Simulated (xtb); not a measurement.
# [H18N6Ru]3+ ([Ru(NH3)6]3+), run twice

Aim: a single-point energy of [H18N6Ru]3+ ([Ru(NH3)6]3+) at GFN2-xTB.

Program for the calculation: xtb 6.7.1 later snapshot.

## Step 1: The structure to begin with

[H18N6Ru]3+: 25 atoms, total charge +3, spin state doublet. SMILES: `[NH3]->[Ru+3](<-[NH3])(<-[NH3])(<-[NH3])(<-[NH3])<-[NH3]`. Geometry: a GFN2-xTB relaxation, a rough one for these elements and not checked as a minimum.

Some bond lengths: Ru1–N2 2.132 Å, Ru1–N6 2.132 Å, Ru1–N10 2.131 Å, Ru1–N14 2.133 Å, Ru1–N18 2.131 Å, Ru1–N22 2.131 Å, N2–H3 1.024 Å, N2–H4 1.024 Å, N2–H5 1.024 Å, N6–H7 1.024 Å, N6–H8 1.024 Å, N6–H9 1.024 Å, N10–H11 1.024 Å, N10–H12 1.024 Å, N10–H13 1.024 Å, N14–H15 1.024 Å. Some angles: N2–Ru1–N6 179.7°, N2–Ru1–N10 89.6°, N2–Ru1–N14 90.8°, N2–Ru1–N18 89.4°, N2–Ru1–N22 90.4°, N6–Ru1–N10 90.6°, N6–Ru1–N14 88.9°, N6–Ru1–N18 90.4°, N6–Ru1–N22 89.8°, N10–Ru1–N14 179.5°.

## Step 2: Try one

input.xyz reads:

```xyz
25
[Ru(NH3)6]3+
Ru     0.000820     0.000520     0.001920
N      0.003640     0.013850     2.133480
H      0.852580     0.424460     2.531980
H     -0.067080    -0.920980     2.545240
H     -0.770950     0.548740     2.535630
N     -0.011580    -0.008110    -2.129640
H     -0.834470    -0.475980    -2.520130
H      0.795600    -0.483150    -2.542810
H     -0.012820     0.930630    -2.538560
N      2.132190    -0.011660     0.013140
H      2.541740     0.926660     0.000740
H      2.539670    -0.496890    -0.791100
H      2.527360    -0.472530     0.837660
N     -2.131510     0.005800    -0.026640
H     -2.517740     0.588160    -0.775320
H     -2.556890     0.353070     0.837280
H     -2.532210    -0.925160    -0.171340
N      0.012530     2.131090     0.009630
H      0.321930     2.525510     0.902590
H     -0.908850     2.542410    -0.164720
H      0.632040     2.535710    -0.698030
N     -0.003640    -2.130470     0.002160
H     -0.228770    -2.534150    -0.911340
H     -0.683600    -2.531960     0.654000
H      0.900010    -2.535580     0.264150
```

The run is started by

```bash
$ xtb input.xyz --iterations 5 --gfn 2 -c 3 --uhf 1 --sp > xtb.out 2> xtb.err
```

Standard output:

```text
* xtb version 6.7.1
   ID    Z sym.   atoms
    1   44 Ru     1
    2    7 N      2, 6, 10, 14, 18, 22
    3    1 H      3-5, 7-9, 11-13, 15-17, 19-21, 23-25

           -------------------------------------------------
          |                Calculation Setup                |
           -------------------------------------------------

          program call               : xtb input.xyz --iterations 5 --gfn 2 -c 3 --uhf 1 --sp
          coordinate file            : input.xyz
          omp threads                :                     1

           -------------------------------------------------
          |                 G F N 2 - x T B                 |
           -------------------------------------------------

[... 2 lines left out ...]
        zeta-weighting                 0.500000
[... 34 lines left out ...]
          :  -> SCF convergence          0.1000000E-05 Eh   :
          :  -> wf. convergence          0.1000000E-03 e    :
[... 12 lines left out ...]
   *** convergence criteria cannot be satisfied within 5 iterations ***
[... 16 lines left out ...]
 SCC (total)                   0 d,  0 h,  0 min,  0.010 sec
 SCC setup                      ...        0 min,  0.000 sec (  1.289%)
 Dispersion                     ...        0 min,  0.000 sec (  1.152%)
 classical contributions        ...        0 min,  0.000 sec (  0.278%)
 integral evaluation            ...        0 min,  0.002 sec ( 17.594%)
 iterations                     ...        0 min,  0.003 sec ( 32.971%)
 molecular gradient             ...        0 min,  0.004 sec ( 44.601%)
 printout                       ...        0 min,  0.000 sec (  1.953%)

########################################################################
[ERROR] Program stopped due to fatal error
-3- Single point calculation terminated
-2- xtb_calculator_singlepoint: Electronic structure method terminated
-1- scf: Self consistent charge iterator did not converge
########################################################################
```

Standard error:

```text
ERROR STOP
Error termination. Backtrace:
abnormal termination of xtb
```

Wall time 0.038 s (1 thread of Arm Neoverse V1, shared host).

## Step 3: What went wrong

No converged result was reached.

The telling line is `1- scf: Self consistent charge iterator did not converge`. 

## Step 4: Second attempt

geom.xyz reads:

```xyz
25

Ru     0.000820     0.000520     0.001920
N      0.003640     0.013850     2.133480
H      0.852580     0.424460     2.531980
H     -0.067080    -0.920980     2.545240
H     -0.770950     0.548740     2.535630
N     -0.011580    -0.008110    -2.129640
H     -0.834470    -0.475980    -2.520130
H      0.795600    -0.483150    -2.542810
H     -0.012820     0.930630    -2.538560
N      2.132190    -0.011660     0.013140
H      2.541740     0.926660     0.000740
H      2.539670    -0.496890    -0.791100
H      2.527360    -0.472530     0.837660
N     -2.131510     0.005800    -0.026640
H     -2.517740     0.588160    -0.775320
H     -2.556890     0.353070     0.837280
H     -2.532210    -0.925160    -0.171340
N      0.012530     2.131090     0.009630
H      0.321930     2.525510     0.902590
H     -0.908850     2.542410    -0.164720
H      0.632040     2.535710    -0.698030
N     -0.003640    -2.130470     0.002160
H     -0.228770    -2.534150    -0.911340
H     -0.683600    -2.531960     0.654000
H      0.900010    -2.535580     0.264150
```

The run is started by

```bash
$ xtb geom.xyz --gfn2 --iterations 250 -c 3 --uhf 1 --parallel 1 | tee out.txt
```

Standard output:

```text
* xtb version 6.7.1
   ID    Z sym.   atoms
    1   44 Ru     1
    2    7 N      2, 6, 10, 14, 18, 22
    3    1 H      3-5, 7-9, 11-13, 15-17, 19-21, 23-25

           -------------------------------------------------
          |                Calculation Setup                |
           -------------------------------------------------

          program call               : xtb geom.xyz --gfn2 --iterations 250 -c 3 --uhf 1 --parallel 1
          coordinate file            : geom.xyz
          omp threads                :                     1

           -------------------------------------------------
          |                 G F N 2 - x T B                 |
           -------------------------------------------------

[... 2 lines left out ...]
        zeta-weighting                 0.500000
[... 34 lines left out ...]
          :  -> SCF convergence          0.1000000E-05 Eh   :
          :  -> wf. convergence          0.1000000E-03 e    :
[... 12 lines left out ...]
   *** convergence criteria satisfied after 16 iterations ***
[... 28 lines left out ...]
         :: total energy             -28.349007474494 Eh    ::
[... 88 lines left out ...]
molecular dipole:
[... 9 lines left out ...]
           -------------------------------------------------
          | TOTAL ENERGY              -28.349007474494 Eh   |
          | GRADIENT NORM               0.016678752008 Eh/α |
          | HOMO-LUMO GAP               3.528085785809 eV   |
           -------------------------------------------------

------------------------------------------------------------------------
------------------------------------------------------------------------
 total:
 * wall-time:     0 d,  0 h,  0 min,  0.024 sec
 *  cpu-time:     0 d,  0 h,  0 min,  0.024 sec
 * ratio c/w:     1.000 speedup
 SCF:
 * wall-time:     0 d,  0 h,  0 min,  0.016 sec
 *  cpu-time:     0 d,  0 h,  0 min,  0.016 sec
 * ratio c/w:     1.000 speedup
```

Standard error:

```text
normal termination of xtb
```

Run time: 0.038 s. Hardware: 1 thread of Arm Neoverse V1, shared host.

## Step 5: Outcome

Level: GFN2-xTB.

| quantity | value |
| --- | --- |
| total energy | -28.34901 Eh |
| HOMO energy (partly filled) | -22.86 eV |
| LUMO energy | -19.33 eV |
| dispersion energy | -39.92 kJ/mol |
| mean polarisability (D4 model) | 110.0 bohr³ |
